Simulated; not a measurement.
# Mn3O4 (Hausmannite): the cost of one run

Method: DFT PBE+U (U_eff = 3.9 eV on Mn 3d), scalar-relativistic, plane waves, PAW.

## (1) The structure to begin with

The structure is tetragonal, space group I4_1/amd (No. 141). The conventional cell has a = 5.765 Å, b = 5.765 Å, c = 9.442 Å, α = 90.00°, β = 90.00°, γ = 90.00°. Mn (site symmetry -4m2) is surrounded by 4 O at 2.04 Å. Mn (site symmetry 2/m) has 4 O at 1.93 Å as nearest neighbours. O (site symmetry m) is surrounded by 3 Mn at 1.93 to 2.04 Å.

Coordinates:

```
CELL_PARAMETERS angstrom
-2.88250 2.88250 4.72100
2.88250 -2.88250 4.72100
2.88250 2.88250 -4.72100
ATOMIC_POSITIONS crystal
Mn 0.00000 0.00000 0.00000
Mn 0.75000 0.25000 0.50000
Mn 0.87500 0.62500 0.25000
Mn 0.37500 0.62500 0.25000
Mn 0.37500 0.62500 0.75000
Mn 0.37500 0.12500 0.75000
O 0.60610 0.38390 0.22220
O 0.13390 0.41170 0.27780
O 0.16170 0.38390 0.77780
O 0.13390 0.85610 0.72220
O 0.14390 0.86610 0.27780
O 0.61610 0.39390 0.77780
O 0.58830 0.86610 0.72220
O 0.61610 0.83830 0.22220
```

Starting moments: Mn 4.00 μB.

## (2) First run, at the start cell

input.yaml

```yaml
crystal:
  lattice:
    - [-2.8825, 2.8825, 4.721]
    - [2.8825, -2.8825, 4.721]
    - [2.8825, 2.8825, -4.721]
  atoms:
    - { symbol: Mn, position: [0.0, 0.0, 0.0], spin: 4.0 }
    - { symbol: Mn, position: [0.75, 0.25, 0.5], spin: 4.0 }
    - { symbol: Mn, position: [0.875, 0.625, 0.25], spin: 4.0 }
    - { symbol: Mn, position: [0.375, 0.625, 0.25], spin: 4.0 }
    - { symbol: Mn, position: [0.375, 0.625, 0.75], spin: 4.0 }
    - { symbol: Mn, position: [0.375, 0.125, 0.75], spin: 4.0 }
    - { symbol: O, position: [0.6061, 0.3839, 0.2222] }
    - { symbol: O, position: [0.1339, 0.4117, 0.2778] }
    - { symbol: O, position: [0.1617, 0.3839, 0.7778] }
    - { symbol: O, position: [0.1339, 0.8561, 0.7222] }
    - { symbol: O, position: [0.1439, 0.8661, 0.2778] }
    - { symbol: O, position: [0.6161, 0.3939, 0.7778] }
    - { symbol: O, position: [0.5883, 0.8661, 0.7222] }
    - { symbol: O, position: [0.6161, 0.8383, 0.2222] }
basis:
  ecutwfc: 420
  ecutrho_ratio: 4
kpoints:
  mp_grid: { grid: [4, 4, 4] }
hamiltonian:
  xc: pbe
  hubbard: { sites: [{ species: Mn, l: d, u_eff: 3.9 }] }
scf:
  occupations: { method: gaussian, width: 0.05 }
output:
  forces: true
  stress: true
  eigenvalues: true
  populations: true
  hubbard: { sites: [{ species: Mn, l: d }] }
magnetization:
  spin_polarized: true
```

Run with:

```bash
$ dft run input.yaml --threads 4 --pin off --max-ram 10240MiB --backend cpu --events-out ev --progress --plain --runs-dir out
```

**Question.** How long does this run take on 4 threads of Arm Neoverse V1, shared host, and how much memory does it need?

About 16 s, with a peak of 0.93 GiB.
